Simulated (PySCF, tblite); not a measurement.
# C₄H₁₃PSi₂: infrared bands, NMR shifts, electronic excitations, core binding energies and K edges in gas and solvents, part 2 of 3

tblite 0.8.0 and PySCF 2.14.0. Atoms count from 0. The steps go on from the part before.

### 6 Excited states and response: CAM-B3LYP/def2-SVPD

Job settings and geometry (Å):

```
{"job": {"kind": "uv", "xc": "CAM-B3LYP", "basis": "def2-SVPD", "ip": true, "dynamic": false}, "charge": 0, "multiplicity": 1}
C      3.178818     0.566178     0.226855
C      2.146452    -0.465150     0.674707
Si     0.520829    -0.381002    -0.274252
C     -0.313657     1.320529    -0.104375
C     -1.823965     1.219707    -0.351134
Si    -2.508248    -0.180451     0.728364
P     -1.003071    -1.872664     0.552799
H      3.419982     0.460473    -0.843142
H      2.818191     1.596195     0.378551
H      4.123137     0.467096     0.785542
H      2.544740    -1.489041     0.571834
H      1.911609    -0.344100     1.747121
H      0.763241    -0.698031    -1.719883
H     -0.120046     1.670659     0.926607
H      0.167182     2.055839    -0.772252
H     -2.344206     2.172187    -0.152121
H     -2.029490     0.962766    -1.405496
H     -3.878990    -0.628607     0.334099
H     -2.542121     0.260372     2.158866
H     -1.472151    -2.250547    -0.744164
```

With the program's defaults for keys left out, this is: TDDFT CAM-B3LYP/def2-SVPD, vertical, gas phase, core orbitals frozen in the response.

What it wrote:

```text
coarse grid: 17280 points
cycle   1  E = -1079.9597258180  dE =  4.137e-01  |g| = 3.551e-01  |ddm| = 5.643e+00
cycle   2  E = -1079.9764165432  dE = -1.669e-02  |g| = 2.849e-01  |ddm| = 9.597e-01
cycle   3  E = -1079.9979701978  dE = -2.155e-02  |g| = 3.887e-02  |ddm| = 4.262e-01
cycle   4  E = -1079.9983918909  dE = -4.217e-04  |g| = 1.610e-02  |ddm| = 1.000e-01
cycle   5  E = -1079.9984816921  dE = -8.980e-05  |g| = 2.968e-03  |ddm| = 4.192e-02
cycle   6  E = -1079.9984847573  dE = -3.065e-06  |g| = 9.884e-04  |ddm| = 7.838e-03
final grid: 150448 points
cycle   7  E = -1080.1432659030  dE = -2.905e-05  |g| = 3.117e-03  |ddm| = 6.953e-02
cycle   8  E = -1080.1432662506  dE = -3.477e-07  |g| = 2.982e-03  |ddm| = 9.918e-03
cycle   9  E = -1080.1432685855  dE = -2.335e-06  |g| = 1.325e-04  |ddm| = 3.647e-03
cycle  10  E = -1080.1432685926  dE = -7.100e-09  |g| = 7.125e-05  |ddm| = 6.567e-04
cycle  11  E = -1080.1432685941  dE = -1.553e-09  |g| = 1.392e-05  |ddm| = 1.609e-04
cycle  12  E = -1080.1432685942  dE = -8.322e-11  |g| = 5.096e-06  |ddm| = 4.043e-05
converged SCF energy = -1080.1432685942

Static polarisability (au): isotropic 127.010, principal 105.970 125.221 149.839

Singlet excitations
state   eV       nm        f      main configurations
  1   5.7827    214.4   0.00455   H->L 0.82
  2   6.4543    192.1   0.01563   H->L+1 0.59, H-1->L 0.16, H->L+2 0.09
  3   6.6532    186.4   0.03809   H->L+2 0.43, H->L+3 0.24, H-1->L 0.20
  4   6.9205    179.2   0.10779   H-1->L 0.39, H->L+1 0.21, H->L+3 0.14
  5   7.1798    172.7   0.01808   H->L+4 0.43, H-1->L+1 0.23
  6   7.2890    170.1   0.02001   H-2->L 0.80
  7   7.5303    164.6   0.14175   H-1->L+1 0.40, H->L+7 0.15, H->L+5 0.14
  8   7.5651    163.9   0.13132   H->L+3 0.14, H-1->L+2 0.12, H->L+2 0.11
  9   7.6513    162.0   0.03073   H-1->L+2 0.23, H->L+3 0.20, H->L+5 0.10
 10   7.7022    161.0   0.01881   H-2->L+1 0.26, H-3->L 0.26, H-1->L+2 0.12

Triplet excitations (Tamm-Dancoff, eV): 5.2728 5.7350 6.2047 6.2880
Vertical ionisation energy (delta-SCF) = 8.9430 eV
```

Wall time 19 min (1 thread of Intel Xeon at 2.50GHz, shared host); peak memory 1.4 GiB.

Frontier orbitals and where they lie:

| orbital | eV | atoms |
| --- | --- | --- |
| HOMO−3 | -9.91 | Si2 19 %, H12 15 %, C1 15 % |
| HOMO−2 | -9.49 | C3 22 %, C4 17 %, Si2 15 % |
| HOMO−1 | -9.17 | P6 37 %, Si2 16 %, Si5 16 % |
| HOMO | -8.33 | P6 62 %, Si2 10 %, Si5 8 % |
| LUMO | 0.76 | Si5 18 %, P6 17 %, Si2 15 % |
| LUMO+1 | 1.15 | Si5 17 %, P6 16 %, Si2 14 % |
| LUMO+2 | 1.40 | C0 13 %, P6 13 %, H19 10 % |

With each of the 10 states as a Gaussian band of 0.4 eV half-width at 1/e, the curve within the window shown has maxima at 165 nm (ε 14,000) L/(mol cm). Beyond the last state computed it falls off for lack of states. The curve at chosen wavelengths:

(nm, ε (L/mol/cm)): (155, 4096), (158, 8040), (162, 12918), (165, 14133), (168, 13063), (172, 10324), (175, 8719), (179, 7419), (182, 6590), (185, 5616), (189, 4138), (192, 3067), (195, 2153), (199, 1257), (202, 819), (205, 543), (209, 347), (212, 274), (215, 230), (219, 185), (222, 152), (226, 109), (229, 80), (232, 56), (236, 32), (239, 20)

Leading natural transition orbitals of singlet state 7: the hole lies on P6 44 %; Si2 21 %; H12, H19 about 6 % each; the particle on H12, H19 about 12 % each; H16, H18 about 10 % each; P6 10 %.

Leading natural transition orbitals of singlet state 1: the hole lies on P6 64 %; Si2, Si5 about 7 % each; H19 8 %; the particle on P6 27 %; H19 17 %; Si2, Si5 about 9 % each.

Ground-state properties from the same run:

| property | computed |
| --- | --- |
| dipole moment (D) | 1.75 |
| polarisability (Å³) | 18.82 |
| HOMO–LUMO gap (eV) | 9.09 |
| −ε(HOMO) (eV) | 8.33 |

### 7 Nuclear shieldings: KT3/pcSseg-1

The job, as its differences from that of step 6:

```diff
@@ -1,2 +1,2 @@
-{"job": {"kind": "uv", "xc": "CAM-B3LYP", "basis": "def2-SVPD", "ip": true, "dynamic": false}, "charge": 0, "multiplicity": 1}
+{"job": {"kind": "nmr", "xc": "KT3", "basis": "pcSseg-1", "pop": false}, "charge": 0, "multiplicity": 1}
 C      3.178818     0.566178     0.226855
```

Level: GIAO KT3/pcSseg-1 NMR shielding, non-relativistic, gas phase.

What it wrote:

```text
coarse grid: 17280 points
cycle   1  E = -1090.2080589086  dE =  2.064e-01  |g| = 6.086e-01  |ddm| = 3.993e+00
cycle   2  E = -1090.0567695052  dE =  1.513e-01  |g| = 9.458e-01  |ddm| = 1.740e+00
cycle   3  E = -1090.3115653499  dE = -2.548e-01  |g| = 1.003e-01  |ddm| = 1.158e+00
cycle   4  E = -1090.3142779516  dE = -2.713e-03  |g| = 4.344e-02  |ddm| = 2.356e-01
cycle   5  E = -1090.3148906355  dE = -6.127e-04  |g| = 8.603e-03  |ddm| = 8.100e-02
cycle   6  E = -1090.3149097110  dE = -1.908e-05  |g| = 3.766e-03  |ddm| = 1.611e-02
cycle   7  E = -1090.3149139515  dE = -4.241e-06  |g| = 7.044e-04  |ddm| = 6.073e-03
final grid: 150448 points
cycle   8  E = -1090.3731300878  dE = -2.195e-04  |g| = 1.631e-02  |ddm| = 4.287e-02
cycle   9  E = -1090.3731218751  dE =  8.213e-06  |g| = 1.209e-02  |ddm| = 1.786e-02
cycle  10  E = -1090.3731438267  dE = -2.195e-05  |g| = 5.033e-03  |ddm| = 1.543e-02
cycle  11  E = -1090.3731507840  dE = -6.957e-06  |g| = 6.710e-04  |ddm| = 5.633e-03
cycle  12  E = -1090.3731509169  dE = -1.329e-07  |g| = 1.467e-04  |ddm| = 1.216e-03
cycle  13  E = -1090.3731509240  dE = -7.049e-09  |g| = 3.208e-05  |ddm| = 2.865e-04
cycle  14  E = -1090.3731509242  dE = -2.738e-10  |g| = 1.365e-05  |ddm| = 5.808e-05
converged SCF energy = -1090.3731509242

GIAO shielding tensors (ppm)
atom      isotropic    diamagn.    paramagn.     s11        s22        s33       span
  0 C      169.217     244.747     -75.530    161.068    162.528    184.055     22.986
  1 C      168.950     254.932     -85.982    161.839    165.556    179.456     17.618
  2 Si     353.829     885.449    -531.620    273.346    379.743    408.397    135.052
  3 C      169.521     256.180     -86.659    160.204    165.896    182.463     22.258
  4 C      167.602     251.339     -83.738    154.596    166.954    181.255     26.659
  5 Si     386.791     882.372    -495.581    303.698    405.827    450.850    147.152
  6 P      641.157     971.148    -329.991    581.731    640.036    701.704    119.973
  7 H       30.322      29.008       1.315     26.199     28.552     36.216     10.017
  8 H       30.416      30.375       0.041     25.368     30.479     35.400     10.032
  9 H       29.864      25.923       3.941     24.699     27.189     37.704     13.005
 10 H       30.217      31.194      -0.976     24.600     29.987     36.065     11.465
 11 H       30.591      33.011      -2.420     26.101     30.761     34.911      8.810
 12 H       26.894      32.049      -5.156     23.623     25.231     31.827      8.204
 13 H       31.055      34.202      -3.148     26.127     29.891     37.146     11.019
 14 H       29.703      32.819      -3.115     23.731     28.841     36.538     12.807
 15 H       29.787      28.860       0.927     24.164     27.307     37.891     13.727
 16 H       30.868      31.278      -0.410     26.629     28.124     37.851     11.222
 17 H       26.696      28.481      -1.786     22.763     24.410     32.913     10.150
 18 H       27.399      29.504      -2.105     23.441     25.108     33.647     10.206
 19 H       30.766      31.018      -0.251     25.319     26.686     40.293     14.974
```

Run time: 2.3 min. Hardware: 1 thread of Intel Xeon at 2.50GHz, shared host; peak memory 1 GiB.

Key values: δ C4 14.7, C1 13.4, C0 13.1, C3 12.8, H17 4.62, H12 4.43 ppm.

### 8 X-ray photoelectron lines: SCAN, X2C

The job, as its differences from that of step 7:

```diff
@@ -1,2 +1,2 @@
-{"job": {"kind": "nmr", "xc": "KT3", "basis": "pcSseg-1", "pop": false}, "charge": 0, "multiplicity": 1}
+{"job": {"kind": "xps"}, "charge": 0, "multiplicity": 1}
 C      3.178818     0.566178     0.226855
```

Method: delta-SCF UKS SCAN, pcX-2 on the ionised atom, pcseg-1 elsewhere, spin-free X2C.

What it wrote:

```text
ground state, core basis on atom 0 (C), 206 functions
  cycle   1  E = -1082.28910375  |g| = 6.10e-01
  cycle   2  E = -1082.18795720  |g| = 8.44e-01
  cycle   3  E = -1082.39253915  |g| = 7.67e-02
  cycle   4  E = -1082.39406481  |g| = 4.00e-02
  cycle   5  E = -1082.39462804  |g| = 1.08e-02
  cycle   6  E = -1082.39466716  |g| = 3.34e-03
  cycle   7  E = -1082.39466928  |g| = 1.02e-03
  cycle   8  E = -1082.39466874  |g| = 3.21e-04
  E(ground) = -1082.48930076 Eh
hole in C 1s of atom 0
  cycle   1  E = -1071.15054509  |g| = 1.50e+00
  cycle   2  E = -1069.12225381  |g| = 2.25e+00
  cycle   3  E = -1071.52672980  |g| = 5.09e-01
  cycle   4  E = -1071.64816404  |g| = 2.96e-01
  cycle   5  E = -1071.71040256  |g| = 8.55e-02
  cycle   6  E = -1071.71404756  |g| = 3.28e-02
  cycle   7  E = -1071.71468828  |g| = 1.10e-02
  cycle   8  E = -1071.71475837  |g| = 4.61e-03
  cycle   9  E = -1071.71477098  |g| = 1.84e-03
  cycle  10  E = -1071.71477539  |g| = 8.45e-04
  cycle  11  E = -1071.71477416  |g| = 3.77e-04
  E(ion) = -1071.80812646 Eh   <S^2> = 0.7685   hole on atom = 1.000   binding energy = 290.650 eV
ground state, core basis on atom 1 (C), 206 functions
  cycle   1  E = -1082.39592594  |g| = 5.87e-02
  cycle   2  E = -1082.39586382  |g| = 2.48e-02
  cycle   3  E = -1082.39590624  |g| = 2.12e-02
  cycle   4  E = -1082.39601822  |g| = 2.09e-03
  cycle   5  E = -1082.39601910  |g| = 3.12e-04
  E(ground) = -1082.49045614 Eh
hole in C 1s of atom 1
  cycle   1  E = -1071.15693866  |g| = 1.51e+00
  cycle   2  E = -1070.29905170  |g| = 1.91e+00
  cycle   3  E = -1071.67708029  |g| = 3.56e-01
  cycle   4  E = -1071.72434860  |g| = 1.51e-01
  cycle   5  E = -1071.73787821  |g| = 5.15e-02
  cycle   6  E = -1071.73932539  |g| = 9.90e-03
  cycle   7  E = -1071.73936821  |g| = 6.72e-03
  cycle   8  E = -1071.73939613  |g| = 2.20e-03
  cycle   9  E = -1071.73939992  |g| = 1.25e-03
  cycle  10  E = -1071.73940324  |g| = 4.28e-04
  E(ion) = -1071.83246341 Eh   <S^2> = 0.7688   hole on atom = 1.000   binding energy = 290.019 eV
ground state, core basis on atom 2 (Si), 217 functions
  cycle   1  E = -1082.49076902  |g| = 2.86e-01
  cycle   2  E = -1082.49076421  |g| = 3.69e-02
  cycle   3  E = -1082.49062199  |g| = 3.60e-02
  cycle   4  E = -1082.49092292  |g| = 7.86e-03
  cycle   5  E = -1082.49094291  |g| = 8.59e-04
  cycle   6  E = -1082.49094252  |g| = 1.92e-04
  E(ground) = -1082.54399140 Eh
hole in Si 1s of atom 2
  cycle   1  E = -1013.56976069  |g| = 4.35e+00
  cycle   2  E = -1013.22613358  |g| = 2.34e+00
  cycle   3  E = -1013.81139277  |g| = 1.06e+00
  cycle   4  E = -1014.55180187  |g| = 3.73e-01
  cycle   5  E = -1014.64468767  |g| = 1.04e-01
  cycle   6  E = -1014.64891568  |g| = 6.78e-02
  cycle   7  E = -1014.65180533  |g| = 1.38e-02
  cycle   8  E = -1014.65191533  |g| = 4.86e-03
  cycle   9  E = -1014.65192855  |g| = 1.85e-03
  cycle  10  E = -1014.65193035  |g| = 5.07e-04
  cycle  11  E = -1014.65193182  |g| = 2.84e-04
  E(ion) = -1014.71288708 Eh   <S^2> = 0.7527   hole on atom = 1.000   binding energy = 1845.778 eV
hole in Si 2p of atom 2
  cycle   1  E = -1078.22861778  |g| = 1.25e+00
  cycle   2  E = -1077.75119450  |g| = 1.36e+00
  cycle   3  E = -1078.47146200  |g| = 3.76e-01
  cycle   4  E = -1078.56587667  |g| = 1.12e-01
  cycle   5  E = -1078.57365270  |g| = 4.57e-02
  cycle   6  E = -1078.57506366  |g| = 1.29e-02
  cycle   7  E = -1078.57515989  |g| = 4.57e-03
  cycle   8  E = -1078.57517225  |g| = 1.52e-03
  cycle   9  E = -1078.57517291  |g| = 6.17e-04
  cycle  10  E = -1078.57517246  |g| = 3.12e-04
  E(ion) = -1078.63978123 Eh   <S^2> = 0.7535   hole on atom = 1.002   binding energy = 106.239 eV
  2p3/2 = 106.009 eV   2p1/2 = 106.633 eV
ground state, core basis on atom 3 (C), 206 functions
  cycle   1  E = -1082.39593137  |g| = 6.04e-02
  cycle   2  E = -1082.39586806  |g| = 2.69e-02
  cycle   3  E = -1082.39594941  |g| = 2.11e-02
  cycle   4  E = -1082.39609147  |g| = 2.04e-03
  cycle   5  E = -1082.39609244  |g| = 6.91e-04
  cycle   6  E = -1082.39609057  |g| = 1.14e-04
  E(ground) = -1082.49028437 Eh
hole in C 1s of atom 3
  cycle   1  E = -1071.14973502  |g| = 1.52e+00
  cycle   2  E = -1070.19433266  |g| = 1.97e+00
  cycle   3  E = -1071.66325292  |g| = 3.76e-01
  cycle   4  E = -1071.71316660  |g| = 1.80e-01
  cycle   5  E = -1071.73437855  |g| = 5.93e-02
  cycle   6  E = -1071.73640072  |g| = 1.24e-02
  cycle   7  E = -1071.73647406  |g| = 7.20e-03
  cycle   8  E = -1071.73651026  |g| = 1.69e-03
  cycle   9  E = -1071.73651356  |g| = 8.56e-04
  cycle  10  E = -1071.73651392  |g| = 4.36e-04
  E(ion) = -1071.82983649 Eh   <S^2> = 0.7697   hole on atom = 1.000   binding energy = 290.086 eV
ground state, core basis on atom 4 (C), 206 functions
  cycle   1  E = -1082.39568670  |g| = 5.78e-02
  cycle   2  E = -1082.39563131  |g| = 2.23e-02
  cycle   3  E = -1082.39562836  |g| = 2.25e-02
  cycle   4  E = -1082.39575812  |g| = 1.06e-03
  cycle   5  E = -1082.39575906  |g| = 2.61e-04
  E(ground) = -1082.49052201 Eh
hole in C 1s of atom 4
  cycle   1  E = -1071.14860020  |g| = 1.51e+00
  cycle   2  E = -1070.12045526  |g| = 2.00e+00
  cycle   3  E = -1071.65012320  |g| = 3.93e-01
  cycle   4  E = -1071.69740895  |g| = 2.24e-01
  cycle   5  E = -1071.73268095  |g| = 6.25e-02
  cycle   6  E = -1071.73481285  |g| = 1.19e-02
  cycle   7  E = -1071.73487498  |g| = 7.25e-03
  cycle   8  E = -1071.73490753  |g| = 2.04e-03
  cycle   9  E = -1071.73491144  |g| = 9.88e-04
  cycle  10  E = -1071.73491277  |g| = 4.51e-04
  E(ion) = -1071.82868941 Eh   <S^2> = 0.7698   hole on atom = 1.000   binding energy = 290.123 eV
ground state, core basis on atom 5 (Si), 217 functions
  cycle   1  E = -1082.48952456  |g| = 2.86e-01
  cycle   2  E = -1082.48954344  |g| = 3.52e-02
  cycle   3  E = -1082.48943334  |g| = 3.30e-02
  cycle   4  E = -1082.48966933  |g| = 8.54e-03
  cycle   5  E = -1082.48969074  |g| = 1.32e-03
  cycle   6  E = -1082.48968867  |g| = 1.69e-04
  E(ground) = -1082.54274420 Eh
hole in Si 1s of atom 5
  cycle   1  E = -1013.56490528  |g| = 4.35e+00
  cycle   2  E = -1013.26146089  |g| = 2.30e+00
  cycle   3  E = -1013.86880411  |g| = 1.00e+00
  cycle   4  E = -1014.53963572  |g| = 3.71e-01
  cycle   5  E = -1014.63309047  |g| = 1.16e-01
  cycle   6  E = -1014.63882409  |g| = 6.99e-02
  cycle   7  E = -1014.64176855  |g| = 1.49e-02
  cycle   8  E = -1014.64189746  |g| = 4.71e-03
  cycle   9  E = -1014.64191066  |g| = 1.66e-03
  cycle  10  E = -1014.64191257  |g| = 3.66e-04
  E(ion) = -1014.70298444 Eh   <S^2> = 0.7526   hole on atom = 1.000   binding energy = 1846.014 eV
hole in Si 2p of atom 5
  cycle   1  E = -1078.22342756  |g| = 1.24e+00
  cycle   2  E = -1077.81099386  |g| = 1.30e+00
  cycle   3  E = -1078.46528517  |g| = 3.59e-01
  cycle   4  E = -1078.55542850  |g| = 1.16e-01
  cycle   5  E = -1078.56385671  |g| = 4.82e-02
  cycle   6  E = -1078.56532749  |g| = 1.42e-02
  cycle   7  E = -1078.56544174  |g| = 4.66e-03
  cycle   8  E = -1078.56545144  |g| = 1.57e-03
  cycle   9  E = -1078.56545387  |g| = 4.35e-04
  E(ion) = -1078.62993737 Eh   <S^2> = 0.7531   hole on atom = 1.002   binding energy = 106.473 eV
  2p3/2 = 106.251 eV   2p1/2 = 106.874 eV
ground state, core basis on atom 6 (P), 217 functions
  cycle   1  E = -1082.50762861  |g| = 3.40e-01
  cycle   2  E = -1082.50718144  |g| = 5.35e-02
  cycle   3  E = -1082.50609217  |g| = 7.97e-02
  cycle   4  E = -1082.50821373  |g| = 7.14e-03
  cycle   5  E = -1082.50822133  |g| = 3.41e-03
  cycle   6  E = -1082.50822443  |g| = 3.20e-04
  E(ground) = -1082.57289912 Eh
hole in P 1s of atom 6
  cycle   1  E = -1002.36945220  |g| = 4.72e+00
  cycle   2  E = -1000.68335601  |g| = 2.60e+00
  cycle   3  E = -996.59655311  |g| = 2.58e+00
  cycle   4  E = -1003.50846934  |g| = 2.51e-01
  cycle   5  E = -1003.51770120  |g| = 2.00e-01
  cycle   6  E = -1003.53931216  |g| = 4.85e-02
  cycle   7  E = -1003.54050776  |g| = 1.80e-02
  cycle   8  E = -1003.54069107  |g| = 6.39e-03
  cycle   9  E = -1003.54071406  |g| = 1.40e-03
  cycle  10  E = -1003.54071441  |g| = 5.81e-04
  cycle  11  E = -1003.54071453  |g| = 2.59e-04
  E(ion) = -1003.60541974 Eh   <S^2> = 0.7521   hole on atom = 1.000   binding energy = 2148.815 eV
hole in P 2p of atom 6
  cycle   1  E = -1077.10612210  |g| = 1.39e+00
  cycle   2  E = -1076.78300837  |g| = 1.33e+00
  cycle   3  E = -1077.42258754  |g| = 3.58e-01
  cycle   4  E = -1077.50247360  |g| = 1.48e-01
  cycle   5  E = -1077.51356528  |g| = 5.97e-02
  cycle   6  E = -1077.51557904  |g| = 1.41e-02
  cycle   7  E = -1077.51565663  |g| = 8.69e-03
  cycle   8  E = -1077.51570314  |g| = 1.46e-03
  cycle   9  E = -1077.51570329  |g| = 9.52e-04
  cycle  10  E = -1077.51570419  |g| = 3.66e-04
  E(ion) = -1077.59103961 Eh   <S^2> = 0.7539   hole on atom = 1.002   binding energy = 135.563 eV
  2p3/2 = 135.313 eV   2p1/2 = 136.202 eV
```

It took 10 min on 1 thread of Intel Xeon at 2.50GHz, shared host; peak memory 0.93 GiB.

The holes in one table. −ε is the ground-state orbital energy:

| hole | stands for | environment | ΔSCF (eV; 2p as the shell's mean) | −ε (eV) | ⟨S²⟩ |
| --- | --- | --- | --- | --- | --- |
| C1s on C0 | C0 | methyl carbon | 290.65 | 273.6 | 0.769 |
| C1s on C1 | C1 | sp3 CH2 bonded to Si | 290.02 | 273.5 | 0.769 |
| Si1s on Si2 | Si2 | silicon bonded to 2 C, P, H, in a 5-membered ring | 1845.78 | 1793.2 | 0.753 |
| Si2p on Si2 | Si2 | silicon bonded to 2 C, P, H, in a 5-membered ring | 106.22 | 96.0 | 0.754 |
| C1s on C3 | C3 | sp3 CH2 bonded to Si | 290.09 | 273.7 | 0.770 |
| C1s on C4 | C4 | sp3 CH2 bonded to Si | 290.12 | 273.7 | 0.770 |
| Si1s on Si5 | Si5 | silicon bonded to C, P, 2 H, in a 5-membered ring | 1846.01 | 1793.3 | 0.753 |
| Si2p on Si5 | Si5 | silicon bonded to C, P, 2 H, in a 5-membered ring | 106.46 | 96.1 | 0.753 |
| P1s on P6 | P6 | phosphorus bonded to 2 Si, H, in a 5-membered ring | 2148.81 | 2092.2 | 0.752 |
| P2p on P6 | P6 | phosphorus bonded to 2 Si, H, in a 5-membered ring | 135.61 | 125.2 | 0.754 |

With the spin-orbit splitting: Si2 2p3/2 106.01, 2p1/2 106.63 eV; Si5 2p3/2 106.25, 2p1/2 106.87 eV; P6 2p3/2 135.31, 2p1/2 136.20 eV. The table gives each 2p level as the mean over the whole 2p shell (two parts 2p3/2, one part 2p1/2), which differs a little from the single hole in the log.

### 9 Shielding tensors: PBE0/pcSseg-1 in dimethylsulfoxide

The job, as its differences from that of step 8:

```diff
@@ -1,2 +1,2 @@
-{"job": {"kind": "xps"}, "charge": 0, "multiplicity": 1}
+{"job": {"kind": "nmr", "xc": "PBE0", "basis": "pcSseg-1", "solvent": "dimethylsulfoxide", "pop": true}, "charge": 0, "multiplicity": 1}
 C      3.178818     0.566178     0.226855
```

With the program's defaults for keys left out, this is: GIAO PBE0/pcSseg-1 NMR shielding, non-relativistic, IEF-PCM dimethylsulfoxide.

What it wrote:

```text
coarse grid: 17280 points
cycle   1  E = -1079.9102295858  dE =  3.128e-01  |g| = 4.437e-01  |ddm| = 3.928e+00
cycle   2  E = -1079.8936296351  dE =  1.660e-02  |g| = 5.116e-01  |ddm| = 8.564e-01
cycle   3  E = -1079.9624307454  dE = -6.880e-02  |g| = 3.775e-02  |ddm| = 4.737e-01
cycle   4  E = -1079.9627410318  dE = -3.103e-04  |g| = 1.920e-02  |ddm| = 7.158e-02
cycle   5  E = -1079.9628380176  dE = -9.699e-05  |g| = 3.763e-03  |ddm| = 2.676e-02
cycle   6  E = -1079.9628410420  dE = -3.024e-06  |g| = 1.575e-03  |ddm| = 5.329e-03
final grid: 150448 points
cycle   7  E = -1080.0033848548  dE = -2.955e-05  |g| = 8.358e-03  |ddm| = 3.011e-02
cycle   8  E = -1080.0033753767  dE =  9.478e-06  |g| = 1.028e-02  |ddm| = 1.738e-02
cycle   9  E = -1080.0034034490  dE = -2.807e-05  |g| = 3.253e-04  |ddm| = 9.507e-03
cycle  10  E = -1080.0034034644  dE = -1.547e-08  |g| = 1.533e-04  |ddm| = 4.432e-04
cycle  11  E = -1080.0034034701  dE = -5.709e-09  |g| = 3.494e-05  |ddm| = 1.639e-04
cycle  12  E = -1080.0034034704  dE = -2.669e-10  |g| = 1.164e-05  |ddm| = 4.513e-05
converged SCF energy = -1080.0034034704

GIAO shielding tensors (ppm)
atom      isotropic    diamagn.    paramagn.     s11        s22        s33       span
  0 C      174.034     245.060     -71.026    166.617    167.973    187.511     20.893
  1 C      173.766     254.982     -81.216    166.691    171.084    183.524     16.833
  2 Si     336.738     882.635    -545.897    253.886    361.015    395.314    141.428
  3 C      173.765     256.345     -82.580    164.845    170.906    185.544     20.699
  4 C      172.474     251.691     -79.217    159.227    171.771    186.424     27.197
  5 Si     372.257     879.748    -507.491    285.918    391.451    439.403    153.485
  6 P      651.403     969.975    -318.572    589.912    650.368    713.930    124.018
  7 H       30.277      28.689       1.588     25.773     28.432     36.624     10.851
  8 H       30.297      29.754       0.543     24.846     30.359     35.687     10.841
  9 H       29.872      26.209       3.663     24.403     27.005     38.209     13.806
 10 H       30.267      31.095      -0.828     24.338     29.912     36.550     12.212
 11 H       30.520      32.616      -2.096     25.748     30.546     35.267      9.519
 12 H       26.819      31.540      -4.722     23.469     25.106     31.880      8.411
 13 H       30.826      33.625      -2.799     25.697     29.544     37.236     11.538
 14 H       29.645      32.326      -2.681     23.319     28.595     37.022     13.703
 15 H       29.759      28.658       1.101     23.827     27.007     38.443     14.616
 16 H       30.662      30.715      -0.053     26.233     27.720     38.033     11.799
 17 H       26.605      28.189      -1.584     22.482     24.237     33.098     10.616
 18 H       27.250      29.063      -1.813     23.196     24.896     33.656     10.460
 19 H       30.384      30.813      -0.428     24.815     25.923     40.414     15.599
```

Wall time 1.8 min (1 thread of Intel Xeon at 2.50GHz, shared host); peak memory 1.2 GiB.

This run: δ C4 13.0, C3 11.7, C1 11.7, C0 11.4, H17 4.63, H12 4.42 ppm.

(Part 2 of 3 ends here.)
